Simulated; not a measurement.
# LiAuS2 (NaFeO2 type): one cell under locks on the spin, part 2 of 3

Aim: hold or release the moments of LiAuS2 (NaFeO2 type) in several ways at one fixed cell, and compare the energies. Cell and atoms stay fixed. The start comes from a prototype table, not from a measured structure.

DFT LDA+U (U_eff = 2 eV on Au d), plane waves, PAW, no spin–orbit coupling unless a run says so. Earlier steps stand in the parts before.

## Step 3: Ferromagnetic start, free, natural orbitals of the symmetric run filled by rank

Contents of input.yaml:

```yaml
crystal:
  lattice:
    - [1.90837258, 1.10179942, 6.9281207]
    - [-1.90837258, 1.10179942, 6.9281207]
    - [0.0, -2.20359885, 6.9281207]
  atoms:
    - { symbol: Li, position: [0.5, 0.5, 0.5] }
    - { symbol: Au, position: [0.0, 0.0, 0.0], spin: 2.0 }
    - { symbol: S, position: [0.2667, 0.2667, 0.2667] }
    - { symbol: S, position: [0.7333, 0.7333, 0.7333] }
basis:
  ecutwfc: 420
  ecutrho_ratio: 4
kpoints:
  mp_grid: { grid: [6, 6, 6] }
hamiltonian:
  xc: lda
  hubbard:
    sites:
      - { site: 1, l: d, u_eff: 2.0, starting_ns: [{ spin: up, occupation_matrix: s1up }, { spin: down, occupation_matrix: s1down }] }
    occupation_matrices:
      s1up:
        matrix:
          - [0.97, 0.0, 0.0, 0.0, 0.0]
          - [0.0, 0.97, 0.0, 0.0, 0.0]
          - [0.0, 0.0, 0.97, 0.0, 0.0]
          - [0.0, 0.0, 0.0, 0.97, 0.0]
          - [0.0, 0.0, 0.0, 0.0, 0.97]
      s1down:
        matrix:
          - [0.97, 0.0, 0.0, 0.0, 0.0]
          - [0.0, 0.35872, 0.0, 0.0, 0.45503]
          - [0.0, 0.0, 0.35945, 0.45525, 0.0]
          - [0.0, 0.0, 0.45525, 0.63055, 0.0]
          - [0.0, 0.45503, 0.0, 0.0, 0.63128]
    ns_hold: { iters: 10 }
scf:
  occupations: { method: gaussian, width: 0.05 }
  lower_state_search: "off"
  max_iter: 150
output:
  forces: true
  stress: true
  eigenvalues: true
  populations: true
  hubbard: { sites: [{ site: 1, l: d }] }
  write_density: true
  write_potential: true
  elf: true
  volumetric_format: npy
magnetization:
  spin_polarized: true
```

The typed matrices put 0.97 on the chosen orbitals and 0.02 on the others, and are held for 10 cycles.

Launch:

```console
$ dft run input.yaml --threads 2 --pin off --max-ram 3072MiB --backend cpu --events-out ev --progress --plain --runs-dir out
```

The log of the run:

```text
Warning: crystal.symmetry: narrowed to the stabiliser of the occupation matrices — unitary ops 12 → 4; lowered by the specified shell (site 1, l: d); largest admitted image defect 8.9e-16, smallest excluded 5.5e-4 — at a rounding scale rather than a splitting's, so precision (not physics) most likely lowered the group: (i) a fixed point transcribed at too few decimals — re-emit the block at full precision (to 7 decimals or more, rounded to nearest) from a symmetrised source (a converged report's `n_mat` / `n_mat_spinor`) (of a frozen-density pass: in the run whose state it reads); (ii) an ideal-frame block (an integer orbital projector, an idealised texture) on a cell whose axes stand turned off the Cartesian frame, by the skew part of `crystal.lattice` components quoted to fewer than ~8 significant digits (a pasted vc-relax cell, a converted CIF) or by a rigid turn of the whole cell — no re-emission of the block helps: idealise the lattice (type its vectors, and each `position_ang` with them, on the ideal axes at full precision, or, with the positions in fractional coordinates, give it by lengths and angles where the standard orientation, in which the cell is then laid, is the block's frame; more digits alone cure only the first) (of a frozen-density pass: in the run whose state it reads); (iii) or the lowering is deliberate and this small, and then it is physics — the group the occupation matrices admit
Warning: RAYON_NUM_THREADS=2 ignored (pool sized by the plan → 2); use --threads N
basis.fft_grid_basis auto: the FFT boxes are laid along the combinations [[1, -1, 0], [0, 1, 0], [0, -1, 1]] of the cell's own vectors, 3.817, 7.270 and 3.817 Å long. The dense box has 27×50×27 points. Along the cell's own vectors, as sized, it would have 50×50×50, 3.43 times as many. Of the 12 symmetry operations that the crystal satisfies within crystal.symmetry.tolerance (time reversal apart; of a slab, those that keep its plane) the dense box along the cell's own vectors carries 12, and the one as laid loses 8 of those. basis.fft_grid_basis: typed keeps the cell's own vectors: state it where this run's energies or levels are differenced outside the engine with another run's, or held beside a run that keeps those vectors. Those combinations have planes normal to reciprocal vector 3, as the cell's own vectors have. Each planar average written beside output.write_density, output.write_potential has a row for each plane of the box: 27. The volumetric files lie along those combinations, not along the cell's own vectors: a cube or XSF file states them, and fields.json those of NumPy files.
Li: projections on atomic orbitals take those of the free atom 1s2 2s1, of charge +0.00 (hamiltonian.pseudopotentials.projection_atoms); the dataset's partial waves leave at most 8.9e-11 of an orbital's norm unspanned inside its sphere
Au: projections on atomic orbitals take those of the free atom [Kr 4d10 4f14] 5s2 5p6 5d10 6s1, of charge +0.00 (hamiltonian.pseudopotentials.projection_atoms); the dataset's partial waves leave at most 9.9e-5 of an orbital's norm unspanned inside its sphere
S: projections on atomic orbitals take those of the free atom [Ne] 3s2 3p4, of charge +0.00 (hamiltonian.pseudopotentials.projection_atoms); the dataset's partial waves leave at most 1.6e-7 of an orbital's norm unspanned inside its sphere
Engine: dft, x86_64-unknown-linux-gnu
Pseudopotentials: kind: paw
Pseudopotential: Li, paw, valence charge 3, recommended cutoff 420 eV (normal), Li.paw
Pseudopotential: Au, paw, valence charge 19, recommended cutoff 420 eV (normal), Au.paw
Pseudopotential: S, paw, valence charge 6, recommended cutoff 420 eV (normal), S.paw
Functional definition: SPW92
  exchange = slater_x
  correlation = pw_c
Crystal: 4 atoms, lattice volume = 87.404 Å³
Basis set: ecut = 420 eV, 1697 PW (Γ), FFT grids on a1−a2, a2, −a2+a3
Bands: 22, of which v1, the nominal top of the filled ones, is band 17 counted from 1 (16 counted from 0)
Symmetry: 4 space group operations
k-points: 68 of 216
Non-local potential: Li, projectors of the file, l = 0: 3, l = 1: 2, l = 2: 1
Non-local potential: Au, projectors of the file, l = 0: 3, l = 1: 2, l = 2: 2, l = 3: 1
Non-local potential: S, projectors of the file, l = 0: 2, l = 1: 2, l = 2: 2
PAW form: soft (Blöchl's): semilocal exchange-correlation on the pseudo side does not see the compensation charge
PAW frozen core: Au, regenerated for the run's functional, and the local potential with it (the file was generated under x = pbe(κ = 0.804, μ = 0.2195149727645171), c = pbe(β = 0.06672455060314922))
PAW frozen core: S, regenerated for the run's functional, and the local potential with it (the file was generated under x = pbe(κ = 0.804, μ = 0.2195149727645171), c = pbe(β = 0.06672455060314922))
PAW one-centre angular grid: Li, 110 points (default); XC on 64 Gauss nodes
PAW one-centre angular grid: Au, 590 points (default); XC on 64 Gauss nodes
PAW one-centre angular grid: S, 110 points (default); XC on 64 Gauss nodes
Initial density: superposition of atomic densities (chi_scale 0.1, normalization cell, long waves kept (reshape's long-wave potential 0.14 eV rms))
Starting moments: Σ|m| = 2 μB on 1 of 4 sites
Initial wavefunctions: pseudopotential atomic-orbital guess
Functional: x = slater, c = lda
SCF iter   1: F=—  HF=-14805.458048 eV  |F-HF|=—  |Δ(HF+E_count)|=         —  Δρ=5.29e-2 (↑5.29e-2 ↓3.41e-2)  dr2=7.20e0  dr2_m=7.74e-1  M=1.899 μB ∫|m|=1.900 μB  β_m=0.30  ethr=3.10e-3  ⟨swp⟩=5.6  Hψ=12776  notcnv=0
preconditioner: auto → Resta (q_TF=auto, 2.331 Å⁻¹)  ε∞=6.2  [insulator: Δε(μ)=0.070 eV  Ē_g=8.539 eV  σ=0.050 eV  W_gap=0.67  n_scr=22 (ndim 8)  ℏωp=19.5 eV  f_vac=0.000  D(μ)=0.67/eV (n_scr^D=2)  ε∞_Penn≈6.2]
spin=Collinear: Resta preconditioning applied to the charge; magnetization (m = ρ↑ − ρ↓) channel mixes plain (no charge-response kernel on spin).
SCF iter   2: F=—  HF=-14804.476901 eV  |F-HF|=—  |Δ(HF+E_count)|=   9.81e-1  Δρ=3.36e-2 (↑3.36e-2 ↓2.83e-2)  dr2=7.46e-1  dr2_m=6.64e-1  M=1.391 μB ∫|m|=1.393 μB  β_m=0.30  ethr=3.10e-3  ⟨swp⟩=2.7  Hψ=6225  notcnv=0  defer=93
preconditioner: auto → Kerker (q_TF=auto, 2.331 Å⁻¹)  [metal: Δε(μ)=0.009 eV  Ē_g=8.868 eV  σ=0.050 eV  W_gap=0.10  n_scr=22 (ndim 8)  ℏωp=19.5 eV  f_vac=0.000  D(μ)=4.54/eV (n_scr^D=36)]
spin=Collinear: Kerker preconditioning applied to the charge; magnetization (m = ρ↑ − ρ↓) channel mixes plain (no charge-response kernel on spin).
SCF iter   3: F=—  HF=-14804.442479 eV  |F-HF|=—  |Δ(HF+E_count)|=   3.44e-2  Δρ=2.61e-2 (↑2.28e-2 ↓2.61e-2)  dr2=1.34e-1  dr2_m=4.46e-1  M=1.198 μB ∫|m|=1.202 μB  β_m=0.30  ethr=2.19e-3  ⟨swp⟩=1.7  Hψ=3894  notcnv=0  defer=91
SCF iter   4: F=—  HF=-14804.458731 eV  |F-HF|=—  |Δ(HF+E_count)|=   1.63e-2  Δρ=1.75e-2 (↑1.75e-2 ↓1.70e-2)  dr2=5.92e-3  dr2_m=2.37e-1  M=1.210 μB ∫|m|=1.215 μB  β_m=0.30  ethr=3.94e-4  ⟨swp⟩=2.4  Hψ=6518  notcnv=0  defer=66
SCF iter   5: F=—  HF=-14804.486689 eV  |F-HF|=—  |Δ(HF+E_count)|=   2.80e-2  Δρ=1.28e-2 (↑1.26e-2 ↓1.28e-2)  dr2=4.07e-3  dr2_m=1.29e-1  M=1.191 μB ∫|m|=1.197 μB  β_m=0.30  ethr=1.74e-5  ⟨swp⟩=1.7  Hψ=3528  notcnv=0  defer=66
SCF iter   6: F=—  HF=-14804.501345 eV  |F-HF|=—  |Δ(HF+E_count)|=   1.47e-2  Δρ=9.40e-3 (↑9.40e-3 ↓8.29e-3)  dr2=4.16e-3  dr2_m=6.23e-2  M=1.217 μB ∫|m|=1.223 μB  β_m=0.30  ethr=1.20e-5  ⟨swp⟩=2.1  Hψ=5196  notcnv=0  defer=66
SCF iter   7: F=—  HF=-14804.508709 eV  |F-HF|=—  |Δ(HF+E_count)|=   7.36e-3  Δρ=6.89e-3 (↑6.57e-3 ↓6.89e-3)  dr2=3.03e-4  dr2_m=3.63e-2  M=1.192 μB ∫|m|=1.199 μB  β_m=0.30  ethr=1.20e-5  ⟨swp⟩=1.6  Hψ=3685  notcnv=0  defer=66
SCF iter   8: F=—  HF=-14804.513178 eV  |F-HF|=—  |Δ(HF+E_count)|=   4.47e-3  Δρ=4.94e-3 (↑4.86e-3 ↓4.94e-3)  dr2=6.21e-5  dr2_m=1.92e-2  M=1.187 μB ∫|m|=1.195 μB  β_m=0.30  ethr=8.91e-7  ⟨swp⟩=2.4  Hψ=5308  notcnv=0  defer=64
Mixer restart at iter 8: flushing history
spin-set hold released at iteration 8 (site moments contracting): the magnetisation degrees of freedom join the quasi-Newton model from the next iteration; the mixer history was flushed
SCF iter   9: F=—  HF=-14804.515603 eV  |F-HF|=—  |Δ(HF+E_count)|=   2.42e-3  Δρ=3.67e-3 (↑3.51e-3 ↓3.67e-3)  dr2=1.04e-4  dr2_m=1.03e-2  M=1.183 μB ∫|m|=1.191 μB  β_m=0.65  ethr=1.83e-7  ⟨swp⟩=2.0  Hψ=4687  notcnv=0  defer=64
[... 11 lines left out ...]
SCF iter  20: F=—  HF=-14805.759462 eV  |F-HF|=—  |Δ(HF+E_count)|=   6.44e-5  Δρ=6.40e-5 (↑6.11e-5 ↓6.40e-5)  dr2=2.01e-6  dr2_m=2.98e-6  M=0.076 μB ∫|m|=0.077 μB  β_m=0.99  ethr=6.67e-9  ⟨swp⟩=3.3  Hψ=6450  notcnv=0  defer=65
SCF iter  21: F=—  HF=-14805.759491 eV  |F-HF|=—  |Δ(HF+E_count)|=   2.85e-5  Δρ=2.58e-5 (↑2.58e-5 ↓1.98e-5)  dr2=1.63e-6  dr2_m=3.00e-7  M=0.030 μB ∫|m|=0.030 μB  β_m=1.00  ethr=5.90e-9  ⟨swp⟩=3.3  Hψ=6589  notcnv=0  defer=65
SCF iter  22: F=—  HF=-14805.759494 eV  |F-HF|=—  |Δ(HF+E_count)|=   2.95e-6  Δρ=1.30e-5 (↑1.20e-5 ↓1.30e-5)  dr2=1.06e-7  dr2_m=1.13e-7  M=-0.016 μB ∫|m|=0.016 μB  β_m=1.00  ethr=4.78e-9  ⟨swp⟩=3.2  Hψ=6581  notcnv=0  defer=67
iter 23 did not close the SCF: its close was put off for a magnetic moment that had not settled (scf_convergence_deferred on its scf_iter line)
SCF iter  23: F=-14805.759495 eV  HF=-14805.759495 eV  |F-HF|=2.00e-8  |Δ(HF+E_count)|=   8.83e-7  Δρ=8.86e-6 (↑8.86e-6 ↓7.11e-6)  dr2=7.47e-8  dr2_m=3.19e-8  M=-0.009 μB ∫|m|=0.009 μB  β_m=1.00  ethr=2.94e-10  ⟨swp⟩=11.7  Hψ=21606  notcnv=0
iter 24 did not close the SCF: its close was put off for a magnetic moment that had not settled (scf_convergence_deferred on its scf_iter line)
SCF iter  24: F=-14805.759495 eV  HF=-14805.759495 eV  |F-HF|=1.18e-8  |Δ(HF+E_count)|=   3.39e-7  Δρ=4.05e-6 (↑4.05e-6 ↓3.39e-6)  dr2=2.55e-8  dr2_m=6.24e-9  M=-0.004 μB ∫|m|=0.004 μB  β_m=1.00  ethr=2.20e-10  ⟨swp⟩=5.7  Hψ=17234  notcnv=0
iter 25 did not close the SCF: its close was put off for a magnetic moment that had not settled (scf_convergence_deferred on its scf_iter line)
SCF iter  25: F=-14805.759495 eV  HF=-14805.759495 eV  |F-HF|=8.77e-10  |Δ(HF+E_count)|=   8.39e-8  Δρ=5.12e-7 (↑3.95e-7 ↓5.12e-7)  dr2=1.30e-9  dr2_m=7.52e-11  M=-0.000 μB ∫|m|=0.000 μB  β_m=1.00  ethr=7.49e-11  ⟨swp⟩=5.8  Hψ=17921  notcnv=0
SCF iter  26: F=-14805.759495 eV  HF=-14805.759495 eV  |F-HF|=2.04e-10  |Δ(HF+E_count)|=  9.20e-10  Δρ=2.47e-7 (↑2.11e-7 ↓2.47e-7)  dr2=3.09e-10  dr2_m=1.61e-12  M=-0.000 μB ∫|m|=0.000 μB  ethr=3.81e-12  ⟨swp⟩=4.3  Hψ=14816  notcnv=0
WARN: the starting moments were not kept: the SCF closed with an absolute magnetisation of 4.3e-5 μB, where they sum to 2 μB in size (1 site). That is at most 0.1 of that sum. Measured as dr2_m measures the in/out step, that magnetisation stands 2.1e-10 eV from none, at or under the dr2_threshold of 1.0e-7 eV: it is no larger than a step whose dr2_m would equal this threshold. The system may hold no moment; this SCF shows only that its start led to no more than that. To try another start: raise the starting moments (crystal.atoms[].spin, magnetization.per_species, magnetization.initial_magnetization, or on a non-collinear deck that types none of these the spinor_matrix: blocks that start its atoms; where the total moment is fixed, keep their sum and leave initial_magnetization as it is; typed ones take the place of any that the run laid by itself, positive ones on a crystal's lanthanoids without a Hubbard term where scf.initial_density.shell_occupations: [] is typed) or, if the notice of its spin-set hold's release reads "site moments contracting" or "site moments show no strong build", lengthen the hold (scf.mixing.spin_hold: { on: { confirm: 4 } }). Each may lead to a state that holds a moment. A second SCF, from the converged charge density, with the starting moments and any scf.initial_density.shell_occupations laid on it anew, would have followed, and was not run: the deck does not ask for one (magnetization.retry_lost_moments is false, the default). To let it run, set magnetization.retry_lost_moments: true and run the deck again, where that key's refused combinations let it; where memory then withholds it, that run's warning says so.
WARN: hamiltonian.hubbard: on 1 of 2 specified blocks the occupation matrix of this SCF's result fails the test of the specified filling. At site 1 ↓ (sites count from 0 in the list of atoms of the cell that this SCF solves) the least filled combination of the orbitals specified full has occupation 0.992, and the fullest combination of the orbitals specified empty has occupation 0.884; the filling counts as kept where the first is at least 0.75 and exceeds the second by more than 0.25. The state of this SCF's result may not hold the specified filling, though these bounds can also misjudge a state that does. This warning does not say which state is lower in energy, or whether the specified filling is a self-consistent state at all; see hamiltonian.hubbard.sites[].starting_ns, Limitations, and scf.initial_density.shell_occupations in the input reference
SCF 1 converged in 26 iterations: F = -14805.759495 eV  dr2 = 3.09e-10
SCF converged after 26 iterations
Magnetization: -0.0000 μB (17.0000 up, 17.0000 down)
Absolute magnetization: 0.0000 μB (∫|ρ↑−ρ↓|, with the PAW one-centre terms)
Spin contamination: 0.0000 ħ² per cell (⟨S²⟩ above its minimum at these occupations)
Per-site moments (μB) at R_I (Å): [(-1.346783975620192e-6, 1.2497201575801233), (-1.1124701134916419e-5, 1.073600703691862), (-1.0775899580125364e-5, 1.073600703691862), (-1.0775899580184618e-5, 1.073600703691862)]
Free energy (F): -14805.759495 eV
Harris-Foulkes:  -14805.759495 eV  (|F-HF|=2.04e-10)
Internal energy: -14805.752189 eV  (E = F + TS)
E sigma→0 (E₀):  -14805.755842 eV
Entropy (-TS):   -0.007306 eV (-1.827 meV/atom)
Fermi energy:    5.877514 eV
--- Per-component energies (eV) ---
  E_band       = -561.445578
  E_kinetic    = 831.392728
  E_local      = -4389.386592  (includes V_loc(G=0)·N_el)
  E_nonlocal   = 107.498590
  E_hartree    = 1872.399543
  E_xc         = -425.273443
  E_vxc        = -458.393594  (∫ρ·V_xc dr)
  E_hubbard    = 0.452673  (on-site DFT+U / exact-exchange correction)
  E_vhub       = -8.588107  (the Hubbard potential's part of the band-sum identity)
  E_paw        = -10578.852364  (= ΣΔE_a)
  E_vpaw       = -388.769354  (= ΣTr[D̂ρ^β])
  E_aug_tail   = 0.001316  (compensation charges beyond the density's cutoff)
  E_ewald      = -2224.813754
  E_core_change = 0.829113  (= ΣΔE_core)
  E_smearing   = -0.007306  (= −TS)
  E_closure    = 0.000000  (closes the sum)
  Σ components = -14805.759495   (vs F -14805.759495, Δ=0.00e0)
--- Specified on-site occupations, and those of the state reported ---
  electrons in the specified blocks: 7.8000 specified, 9.4935 found
  site 1 (l=d) ↓: largest change of an orbital's occupation 0.8643; electrons 2.9500 specified, 4.7467 found; spectral distance 1.2229
  site 1 (l=d) ↑: largest change of an orbital's occupation 0.0857; electrons 4.8500 specified, 4.7467 found; spectral distance 0.1274
--- Forces (eV/Å), atoms counted from 1 ---
  atom   1  Li    -0.00000000     0.00000000     0.00000000
  atom   2  Au     0.00000000     0.00000000     0.00000000
  atom   3  S      0.00000000    -0.00000017     0.23958449
  atom   4  S     -0.00000000     0.00000017    -0.23958449
  max |Σ_I F_I| component: 2.65e-23 eV/Å
--- Stress (GPa, compression-positive) ---
       -8.695488       0.000000       0.000000
        0.000000      -8.695483      -0.000001
        0.000000      -0.000001     -10.254283
  P = ⅓ Tr σ = -9.2151 GPa (-92.151 kbar)
--- Band table (eV; the first three rows and the last of 136) ---
  k-point 0 ↑: bands = ["-99.3659", "-50.6847", "-50.6847", "-50.6572", "-39.7595", "-7.3129", "-6.1077", "-0.0067", "0.1886", "0.1886", "1.3898", "1.3898", "2.7425", "4.5469", "4.9567", "4.9567", "6.6877", "6.6877", "7.6481", "10.1736", "12.0894", "12.7331"]
  k-point 1 ↑: bands = ["-99.3659", "-50.6858", "-50.6850", "-50.6571", "-39.7594", "-7.0924", "-6.1204", "0.1636", "0.3119", "0.3157", "1.2248", "1.3401", "2.5112", "4.1630", "4.7362", "4.8171", "5.6602", "6.4841", "8.7481", "10.7441", "11.5279", "12.9881"]
  k-point 2 ↑: bands = ["-99.3659", "-50.6880", "-50.6856", "-50.6569", "-39.7590", "-6.5892", "-6.1367", "0.1333", "0.4626", "0.7373", "1.0160", "1.4849", "2.2133", "3.2238", "3.9805", "4.2235", "5.5475", "6.3691", "9.2854", "10.2243", "11.6740", "11.8512"]
  k-point 67 ↓: bands = ["-99.3659", "-50.6847", "-50.6847", "-50.6572", "-39.7595", "-7.2754", "-6.1750", "0.1802", "0.1900", "0.1900", "1.3901", "1.3901", "3.0768", "3.5214", "4.9362", "4.9362", "6.6995", "6.6995", "9.2159", "9.9869", "10.7973", "13.3384"]
Occupation matrices written to <dir>
--- Löwdin populations: 4 sites ---
  site symbol       q [e]    m [muB]
     0     Li      2.4120     0.0000
     1     Au     18.2797    -0.0000
     2      S      6.5313    -0.0000
     3      S      6.5313    -0.0000
  spilling = 0.007227 (of n_electrons = 34.000000)
--- Occupation matrices: 1 shell (run DFT+U table (all-electron-ortho-atomic); ε = 2.33e-4) ---
  Au1 d_5D: site group D3d (-3m)
  Au1 d_5D up     Tr n = 4.7467  λ = 0.884 0.884 0.992 0.992 0.993  [2× xz 0.32 (Eg 1.00) Eg(1.00) | 2× x2-y2 0.32 (T2g 1.00) Eg(1.00) | z2 1.00 (T2g 1.00) A1g(1.00)]
  Au1 d_5D dn     Tr n = 4.7467  λ = 0.884 0.884 0.992 0.992 0.993  [2× xz 0.32 (Eg 1.00) Eg(1.00) | 2× x2-y2 0.32 (T2g 1.00) Eg(1.00) | z2 1.00 (T2g 1.00) A1g(1.00)]
  specified occupation → Au1 d_5D up: matrix, ‖Δ‖_F = 0.1274, Tr Δ = +0.1033, displaced = 0.1198, d_λ = 0.1274; orbital distance = 0.0000
  specified occupation → Au1 d_5D dn: matrix, ‖Δ‖_F = 1.2229, Tr Δ = -1.7967, displaced = 0.8984, d_λ = 1.2229; orbital distance = 0.0014
  Tr n, λ and their labels are of the run-group-symmetrised matrices; stabiliser: 24 of 24 elements of G0×{1,Θ} (closed), max defect 9.9e-6 at τ = 5.0e-5
```

Run time: 21 s. Hardware: 2 threads of Intel Xeon Platinum 8488C (Sapphire Rapids), shared host; peak memory 0.61 GiB.

End state: no gap, pressure -9.2 GPa, no moment over 0.05 μB in any sphere, largest force component 0.24 eV/Å, 4 symmetry operations imposed. The program reports that the typed filling wasn't kept.

How the shells are filled (orbitals counted by the eigenvalues of the occupation matrices):

```
         shell  channel  electrons  over 0.8  0.2 to 0.8  under 0.2
Au 5d (atom 2)       up       4.75         5           0          0
Au 5d (atom 2)     down       4.75         5           0          0
```

Axes a, b and c in the maps are those of this run's conventional cell (a, b, c = 3.817, 3.817, 20.784 Å).

Density in a lattice plane of the grid's cell (edges 3.82 and 20.78 Å, at 0.000 of the third edge), which holds Li and Au and S.

Ten even steps from '0' (0.02 e/Å³) to '9' (14.98 e/Å³):
```
000000
000000
000000
000000
000000
000000
000000
000000
000000
600000
000000
000000
000000
000000
000000
000000
000000
000000
000000
930003
```
Columns run along the first of these edges and rows up along the second, over one cell in 6 and 20 even steps from the bottom left corner. Atoms in the plane (fractional): Li at (1.00, 0.50), Au at (0.00, 0.00), S at (0.00, 0.27), S at (1.00, 0.73).

ELF in the same plane.

Ten even steps from ' ' (0.02) to '@' (1.00):
```
--::--**--::
    ==**==  
            
##**::  ::**
--%%++  ++%%
####::::::##
    ..::..  
  ..++**++  
    --++--  
@@--      --
    --++--  
    ++**++..
    ..::..  
####::::::##
--%%++  ++%%
##**::  ::**
            
    ==**==  
--::--**--::
##++..  ..++
```
Columns run along the first of these edges and rows up along the second, over one cell in 6 and 20 even steps from the bottom left corner. Atoms in the plane (fractional): Li at (1.00, 0.50), Au at (0.00, 0.00), S at (0.00, 0.27), S at (1.00, 0.73).

Both are smooth fields of the valence electrons: close to the nuclei they are not physical.

Maxima of ELF outside the ion cores: 0.90 beside S, off the lines to its neighbours, 0.9 Å from S; 0.87 in the shell around S, 0.8 Å from S.

(Continued in part 3 of 3.)
